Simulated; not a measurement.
# ZnB3: a trial structure relaxed, part 4 of 4

Where does this trial cell of ZnB3 go when cell and atoms are let free, and does the end survive a random kick?

DFT PBE, scalar-relativistic, plane waves, PAW.

## (8) The kicked end on a coarse mesh

The end of the kicked run is made exact in the group found at a tolerance of 0.05 Å and reduced to its primitive cell.

File input.yaml:

```yaml
crystal:
  lattice:
    - [2.9412107902, 0.0, 0.0]
    - [0.0, 3.5004722316, 0.0]
    - [-0.2167805222, 0.0, 3.5085780085]
  atoms:
    - { symbol: Zn, position: [0.5, 0.5, 0.5] }
    - { symbol: B, position: [0.0, 0.2553171548, 0.0] }
    - { symbol: B, position: [0.0, 0.7446828452, 0.0] }
    - { symbol: B, position: [0.5, 0.0, 0.0] }
basis:
  ecutwfc: 420
kpoints:
  mp_grid: { grid: [6, 6, 6] }
hamiltonian:
  xc: pbe
scf:
  occupations: { method: gaussian, width: 0.1 }
  lower_state_search: "off"
output:
  forces: true
  stress: true
  eigenvalues: true
```

Started as:

```bash
$ dft run input.yaml --threads 1 --pin off --max-ram 2048MiB --backend cpu --events-out ev --progress --plain --runs-dir out
```

Standard output, cut to the lines that bear on the results:

```text
[...]
SCF converged after 7 iterations
Free energy (F): -3785.539688 eV
[...]
E sigma→0 (E₀):  -3785.538322 eV
Entropy (-TS):   -0.002733 eV (-0.683 meV/atom)
Fermi energy:    10.878125 eV
[...]
--- Forces (eV/Å), atoms counted from 1 ---
  atom   1  Zn     0.00000000     0.00000000     0.00000000
  atom   2  B      0.00000000    -0.04487042    -0.00000000
  atom   3  B     -0.00000000     0.04487042     0.00000000
  atom   4  B      0.00000000     0.00000000     0.00000000
[...]
--- Stress (GPa, compression-positive) ---
        0.715743      -0.000000       2.230852
       -0.000000      -1.416644       0.000000
        2.230851       0.000000       0.746782
  P = ⅓ Tr σ = 0.0153 GPa (0.153 kbar)
--- Band table (eV; the first three rows and the last of 80) ---
  k-point 0: bands = ["-4.0739", "2.3720", "2.8665", "3.1484", "3.3057", "3.3299", "4.8733", "5.8087", "6.2675", "6.5436", "11.3104", "15.3071", "16.5476", "16.8604", "16.9691"]
[...]
```

Run time: 2 s. Hardware: 1 thread of Arm Neoverse V2, shared host; peak memory 0.32 GiB.

Read-out: pressure 0.0 GPa, largest force 0.04 eV/Å, gap on this mesh none (metal). The coarse relaxation is skipped.

## (9) Relaxation on the finer mesh (after the kick)

input.yaml: that of step 8 with these lines changed.

```diff
@@ -13,3 +13,3 @@
 kpoints:
-  mp_grid: { grid: [6, 6, 6] }
+  mp_grid: { grid: [16, 14, 14] }
 hamiltonian:
@@ -18,3 +18,2 @@
   occupations: { method: gaussian, width: 0.1 }
-  lower_state_search: "off"
 output:
@@ -23 +22,6 @@
   eigenvalues: true
+relax:
+  adjacent_minimum: "off"
+  f_tol: 0.01
+  max_steps: 80
+  cell: { stress_tol: 0.05 }
```

Started as:

```bash
$ dft run input.yaml --threads 1 --pin off --max-ram 2048MiB --backend cpu --events-out ev --progress --plain --runs-dir out
```

Standard output:

```text
Warning: RAYON_NUM_THREADS=1 ignored (pool sized by the plan → 1); use --threads N
[... 9 set-up lines as earlier in the session ...]
Crystal: 4 atoms, lattice volume = 36.123 Å³
Basis set: ecut = 420 eV, 705 PW (Γ), exchange–correlation on 40×48×48 points (8 copies of the dense FFT grid, shifted against one another)
Bands: 15, of which v1, the nominal top of the filled ones, is band 11 counted from 1 (10 counted from 0)
Symmetry: 4 space group operations
Space group: P2/m (ITA 10), of the structure as read, at distance tolerance 3.3e-5 Å
k-points: 912 of 3136
[... 8 set-up lines as earlier in the session ...]
SCF iter   1: F=—  HF=-3785.523475 eV  |F-HF|=—  |Δ(HF+E_count)|=         —  Δρ=6.80e-3  dr2=1.67e-2  ethr=1.77e-3  ⟨swp⟩=5.1  Hψ=69311  notcnv=0
preconditioner: auto → none  [metal: Δε(μ)=0.033 eV  Ē_g=11.629 eV  σ=0.100 eV  W_gap=0.18  n_scr=6 (ndim 8)  ℏωp=28.3 eV  f_vac=0.000  D(μ)=0.41/eV (n_scr^D=0)  sad-step TF]
SCF iter   2: F=—  HF=-3785.520926 eV  |F-HF|=—  |Δ(HF+E_count)|=   2.55e-3  Δρ=4.07e-3  dr2=6.00e-3  ethr=7.93e-5  ⟨swp⟩=1.0  Hψ=20976  notcnv=0  defer=1
SCF iter   3: F=—  HF=-3785.519845 eV  |F-HF|=—  |Δ(HF+E_count)|=   1.08e-3  Δρ=2.36e-3  dr2=1.10e-3  ethr=2.86e-5  ⟨swp⟩=2.0  Hψ=22300  notcnv=0  defer=2
SCF iter   4: F=—  HF=-3785.519208 eV  |F-HF|=—  |Δ(HF+E_count)|=   6.37e-4  Δρ=2.63e-4  dr2=1.81e-5  ethr=5.23e-6  ⟨swp⟩=2.0  Hψ=20994  notcnv=0  defer=1
SCF iter   5: F=—  HF=-3785.519215 eV  |F-HF|=—  |Δ(HF+E_count)|=   6.81e-6  Δρ=7.74e-5  dr2=1.74e-6  ethr=8.60e-8  ⟨swp⟩=2.0  Hψ=22306  notcnv=0  defer=1
SCF iter   6: F=—  HF=-3785.519215 eV  |F-HF|=—  |Δ(HF+E_count)|=   8.08e-7  Δρ=3.04e-5  dr2=3.40e-7  ethr=8.27e-9  ⟨swp⟩=2.0  Hψ=22728  notcnv=0  defer=1
SCF iter   7: F=-3785.519215 eV  HF=-3785.519215 eV  |F-HF|=4.10e-8  |Δ(HF+E_count)|=   4.54e-8  Δρ=1.28e-5  dr2=5.60e-8  ethr=4.76e-10  ⟨swp⟩=6.6  Hψ=60587  notcnv=0
the search or the solves at the SCF's close seem to have found levels that the self-consistency loop had missed (the run counts 1). By its estimate they hold under 1e-12 electrons; where the run keeps them, the occupations were computed again with them
SCF 1 converged in 7 iterations: F = -3785.519215 eV  dr2 = 5.60e-8
relax step   1: F+E_penalty+E_count = -3785.51921530 eV  Δ(F+E_penalty+E_count) = +0.000e0 eV  max|allowed force component| = 6.750e-2 eV/Å  Δτ_max = 0.0000 Å  P = +0.080 GPa  Ω = 36.123 Å³  (7 SCF iters, dr2 threshold 1.00e-7 eV, accepted)
Crystal: 4 atoms, lattice volume = 36.182 Å³
[... 2 set-up lines as earlier in the session ...]
iter 1 solved again at ethr=3.52e-7 eV; its pass at ethr=3.10e-3 eV (dr2=7.39e-5 eV) is discarded
SCF iter   1: F=—  HF=-3785.519835 eV  |F-HF|=—  |Δ(HF+E_count)|=         —  Δρ=5.02e-4  dr2=8.44e-5  ethr=3.52e-7  ⟨swp⟩=2.1  Hψ=82800  notcnv=0
preconditioner: auto → none  [metal: Δε(μ)=0.024 eV  Ē_g=11.588 eV  σ=0.100 eV  W_gap=0.13  n_scr=6 (ndim 8)  ℏωp=28.3 eV  f_vac=0.000  D(μ)=0.44/eV (n_scr^D=0)]
SCF iter   2: F=—  HF=-3785.519819 eV  |F-HF|=—  |Δ(HF+E_count)|=   1.66e-5  Δρ=1.82e-4  dr2=7.52e-6  ethr=3.52e-7  ⟨swp⟩=2.0  Hψ=22896  notcnv=0
SCF iter   3: F=—  HF=-3785.519817 eV  |F-HF|=—  |Δ(HF+E_count)|=   1.73e-6  Δρ=1.07e-4  dr2=2.17e-6  ethr=3.58e-8  ⟨swp⟩=2.0  Hψ=21952  notcnv=0
SCF iter   4: F=—  HF=-3785.519817 eV  |F-HF|=—  |Δ(HF+E_count)|=   8.14e-8  Δρ=5.10e-5  dr2=7.39e-7  ethr=1.03e-8  ⟨swp⟩=2.0  Hψ=21489  notcnv=0
SCF iter   5: F=-3785.519817 eV  HF=-3785.519817 eV  |F-HF|=1.60e-8  |Δ(HF+E_count)|=   1.99e-7  Δρ=1.41e-5  dr2=4.19e-8  ethr=1.90e-9  ⟨swp⟩=5.0  Hψ=65010  notcnv=0
SCF 2 converged in 5 iterations: F = -3785.519817 eV  dr2 = 4.19e-8
relax step   2: F+E_penalty+E_count = -3785.51981657 eV  Δ(F+E_penalty+E_count) = -6.013e-4 eV  max|allowed force component| = 4.786e-2 eV/Å  Δτ_max = 0.0002 Å  P = +0.029 GPa  Ω = 36.182 Å³  energy of the carried Pulay correction = -1.102e-4 eV  (5 SCF iters, dr2 threshold 4.00e-7 eV, accepted)
Crystal: 4 atoms, lattice volume = 36.199 Å³
iter 1 solved again at ethr=2.27e-7 eV; its pass at ethr=3.10e-3 eV (dr2=4.78e-5 eV) is discarded
SCF iter   1: F=—  HF=-3785.519978 eV  |F-HF|=—  |Δ(HF+E_count)|=         —  Δρ=3.61e-4  dr2=5.20e-5  ethr=2.27e-7  ⟨swp⟩=2.1  Hψ=81978  notcnv=0
preconditioner: auto → none  [metal: Δε(μ)=0.014 eV  Ē_g=11.584 eV  σ=0.100 eV  W_gap=0.08  n_scr=6 (ndim 8)  ℏωp=28.3 eV  f_vac=0.000  D(μ)=0.44/eV (n_scr^D=0)]
SCF iter   2: F=—  HF=-3785.519968 eV  |F-HF|=—  |Δ(HF+E_count)|=   9.51e-6  Δρ=1.21e-4  dr2=3.90e-6  ethr=2.27e-7  ⟨swp⟩=2.2  Hψ=22278  notcnv=0
SCF iter   3: F=—  HF=-3785.519967 eV  |F-HF|=—  |Δ(HF+E_count)|=   7.86e-7  Δρ=5.85e-5  dr2=6.64e-7  ethr=1.78e-9  ⟨swp⟩=6.4  Hψ=72574  notcnv=0
SCF iter   4: F=-3785.519967 eV  HF=-3785.519967 eV  |F-HF|=2.45e-7  |Δ(HF+E_count)|=   7.52e-9  Δρ=2.69e-5  dr2=1.76e-7  ethr=1.78e-9  ⟨swp⟩=5.2  Hψ=64111  notcnv=0
SCF 3 converged in 4 iterations: F = -3785.519967 eV  dr2 = 1.76e-7
relax step   3: F+E_penalty+E_count = -3785.51996714 eV  Δ(F+E_penalty+E_count) = -1.506e-4 eV  max|allowed force component| = 1.008e-2 eV/Å  Δτ_max = 0.0008 Å  P = -0.018 GPa  Ω = 36.199 Å³  energy of the carried Pulay correction = -1.421e-4 eV  (4 SCF iters, dr2 threshold 3.74e-7 eV, accepted)
[... 10 lines left out ...]
relax step   4: F+E_penalty+E_count = -3785.52048657 eV  Δ(F+E_penalty+E_count) = -5.194e-4 eV  max|allowed force component| = 5.850e-3 eV/Å  Δτ_max = 0.0001 Å  P = +0.026 GPa  Ω = 36.169 Å³  energy of the carried Pulay correction = -8.528e-5 eV  (5 SCF iters, dr2 threshold 1.05e-7 eV, accepted)
[... 9 lines left out ...]
relax step   5: F+E_penalty+E_count = -3785.52061440 eV  Δ(F+E_penalty+E_count) = -1.278e-4 eV  max|allowed force component| = 2.423e-3 eV/Å  Δτ_max = 0.0000 Å  P = -0.046 GPa  Ω = 36.181 Å³  energy of the carried Pulay correction = -1.083e-4 eV  (5 SCF iters, dr2 threshold 2.61e-8 eV, accepted)
[... 11 lines left out ...]
relax step   6: F+E_penalty+E_count = -3785.51840096 eV  Δ(F+E_penalty+E_count) = +2.213e-3 eV  max|allowed force component| = 4.035e-2 eV/Å  Δτ_max = 0.0007 Å  P = +0.712 GPa  Ω = 35.978 Å³  energy of the carried Pulay correction = +2.713e-4 eV  (6 SCF iters, dr2 threshold 4.84e-8 eV, rejected (line search))
[... 12 lines left out ...]
relax step   7: F+E_penalty+E_count = -3785.52074016 eV  Δ(F+E_penalty+E_count) = -1.258e-4 eV  max|allowed force component| = 2.712e-3 eV/Å  Δτ_max = 0.0000 Å  P = +0.001 GPa  Ω = 36.167 Å³  energy of the carried Pulay correction = -8.157e-5 eV  (8 SCF iters, accepted)
Crystal: 4 atoms, lattice volume = 36.168 Å³
iter 1 solved again at ethr=3.28e-7 eV; its pass at ethr=3.10e-3 eV (dr2=6.88e-5 eV) is discarded
SCF iter   1: F=—  HF=-3785.520765 eV  |F-HF|=—  |Δ(HF+E_count)|=         —  Δρ=6.42e-4  dr2=8.35e-5  ethr=3.28e-7  ⟨swp⟩=3.0  Hψ=99455  notcnv=0
preconditioner: auto → none  [metal: Δε(μ)=0.025 eV  Ē_g=11.587 eV  σ=0.100 eV  W_gap=0.14  n_scr=6 (ndim 8)  ℏωp=28.3 eV  f_vac=0.000  D(μ)=0.48/eV (n_scr^D=0)]
SCF iter   2: F=—  HF=-3785.520772 eV  |F-HF|=—  |Δ(HF+E_count)|=   7.61e-6  Δρ=3.13e-4  dr2=1.82e-5  ethr=3.28e-7  ⟨swp⟩=1.0  Hψ=13680  notcnv=0
SCF iter   3: F=—  HF=-3785.520775 eV  |F-HF|=—  |Δ(HF+E_count)|=   2.65e-6  Δρ=5.33e-5  dr2=8.68e-7  ethr=8.66e-8  ⟨swp⟩=2.1  Hψ=23295  notcnv=0
SCF iter   4: F=—  HF=-3785.520774 eV  |F-HF|=—  |Δ(HF+E_count)|=   1.19e-6  Δρ=2.14e-5  dr2=1.01e-7  ethr=4.13e-9  ⟨swp⟩=2.0  Hψ=22854  notcnv=0
SCF iter   5: F=—  HF=-3785.520774 eV  |F-HF|=—  |Δ(HF+E_count)|=   2.09e-8  Δρ=7.16e-6  dr2=1.57e-8  ethr=4.81e-10  ⟨swp⟩=2.0  Hψ=21865  notcnv=0
SCF iter   6: F=—  HF=-3785.520774 eV  |F-HF|=—  |Δ(HF+E_count)|=   3.65e-9  Δρ=1.36e-6  dr2=3.42e-10  ethr=7.46e-11  ⟨swp⟩=2.0  Hψ=21502  notcnv=0
SCF iter   7: F=-3785.520774 eV  HF=-3785.520774 eV  |F-HF|=9.09e-12  |Δ(HF+E_count)|=  1.17e-10  Δρ=3.41e-7  dr2=1.80e-11  ethr=1.00e-12  ⟨swp⟩=5.0  Hψ=55752  notcnv=0
SCF 8 converged in 7 iterations: F = -3785.520774 eV  dr2 = 1.80e-11
relax step   8: F+E_penalty+E_count = -3785.52077392 eV  Δ(F+E_penalty+E_count) = -3.376e-5 eV  max|allowed force component| = 3.404e-3 eV/Å  Δτ_max = 0.0000 Å  P = +0.003 GPa  Ω = 36.168 Å³  energy of the carried Pulay correction = -8.454e-5 eV  (7 SCF iters, accepted)
Step cancelled. What follows is not a result of the run: it is the report of the last solve that finished, which converged after 7 SCF iterations.
Free energy (F): -3785.520774 eV
Harris-Foulkes:  -3785.520774 eV  (|F-HF|=9.09e-12)
Internal energy: -3785.518364 eV  (E = F + TS)
E sigma→0 (E₀):  -3785.519569 eV
Entropy (-TS):   -0.002410 eV (-0.602 meV/atom)
Fermi energy:    10.880554 eV
--- Per-component energies (eV) ---
  E_band       = 77.680421
  E_kinetic    = 278.115501
  E_local      = -1764.098697  (includes V_loc(G=0)·N_el)
  E_nonlocal   = 647.986838
  E_hartree    = 743.319033
  E_xc         = -233.711363
  E_vxc        = -166.650785  (∫ρ·V_xc dr)
  E_paw        = -2063.360885  (= ΣΔE_a)
  E_vpaw       = -404.310154  (= ΣTr[D̂ρ^β])
  E_aug_tail   = -0.000323  (compensation charges beyond the density's cutoff)
  E_ewald      = -1393.768468
  E_smearing   = -0.002410  (= −TS)
  E_closure    = 0.000000  (closes the sum)
  Σ components = -3785.520774   (vs F -3785.520774, Δ=0.00e0)
--- Forces (eV/Å), atoms counted from 1 ---
  atom   1  Zn     0.00000000     0.00000000     0.00000000
  atom   2  B      0.00000000    -0.00340402     0.00000000
  atom   3  B     -0.00000000     0.00340402    -0.00000000
  atom   4  B      0.00000000     0.00000000     0.00000000
  max |Σ_I F_I| component: 4.34e-19 eV/Å
--- Stress (GPa, compression-positive) ---
       -0.309597      -0.000000      -0.005294
       -0.000000      -0.264402      -0.000000
       -0.005295      -0.000000      -0.315936
  P = ⅓ Tr σ = -0.2966 GPa (-2.966 kbar)
--- Band table (eV; the first three rows and the last of 912) ---
  k-point 0: bands = ["-4.0826", "2.3637", "2.8458", "3.1391", "3.2967", "3.3114", "4.8385", "5.8004", "6.2546", "6.4954", "11.2410", "15.3498", "16.4924", "16.9500", "16.9550"]
  k-point 1: bands = ["-4.0420", "2.3835", "2.8449", "3.1118", "3.2778", "3.3125", "4.7224", "5.6272", "6.2918", "6.5707", "11.5916", "15.3629", "16.1470", "16.8391", "16.9553"]
  k-point 2: bands = ["-3.9231", "2.4370", "2.8359", "3.0392", "3.2270", "3.3154", "4.3120", "5.3431", "6.3952", "6.7842", "12.4614", "15.3818", "15.3878", "16.6031", "16.9563"]
  k-point 911: bands = ["0.3989", "1.3611", "1.4120", "2.7557", "3.3683", "3.4683", "3.9165", "4.7840", "5.5775", "7.3937", "8.3280", "9.9008", "10.6083", "19.7755", "21.3947"]
End of that report.
Error: SIGTERM received: cancelled by the caller after 8 completed ionic steps
```

Wall time 3.1 min (1 thread of Arm Neoverse V2, shared host).

Time ran out before the run ended; nothing from it is used below.

## (10) Outcome

What follows sums up all 4 parts. Changes of volume or cell count from the first structure of part 1.

```
                                    quantity                                                                      value
symmetry at the first end (tolerance 0.05 Å)                                                space group Pm-3m (No. 221)
                           conventional cell  a = 3.218 Å, b = 3.218 Å, c = 3.218 Å, α = 90.00°, β = 90.00°, γ = 90.00°
                                      volume                                                               8.33 Å³/atom
                    energy over the elements                                                              +1.54 eV/atom
                             gap on the mesh                                                               none (metal)
```

**Reading.** The space group Pm-3m (No. 221) is kept, and the volume per atom shrinks by 7.5 % from the first guess. The formation energy is positive, so the separate elements lie lower. The kicked cell fell well below the first end on the coarse mesh, so that end is a saddle point or a shallow minimum.
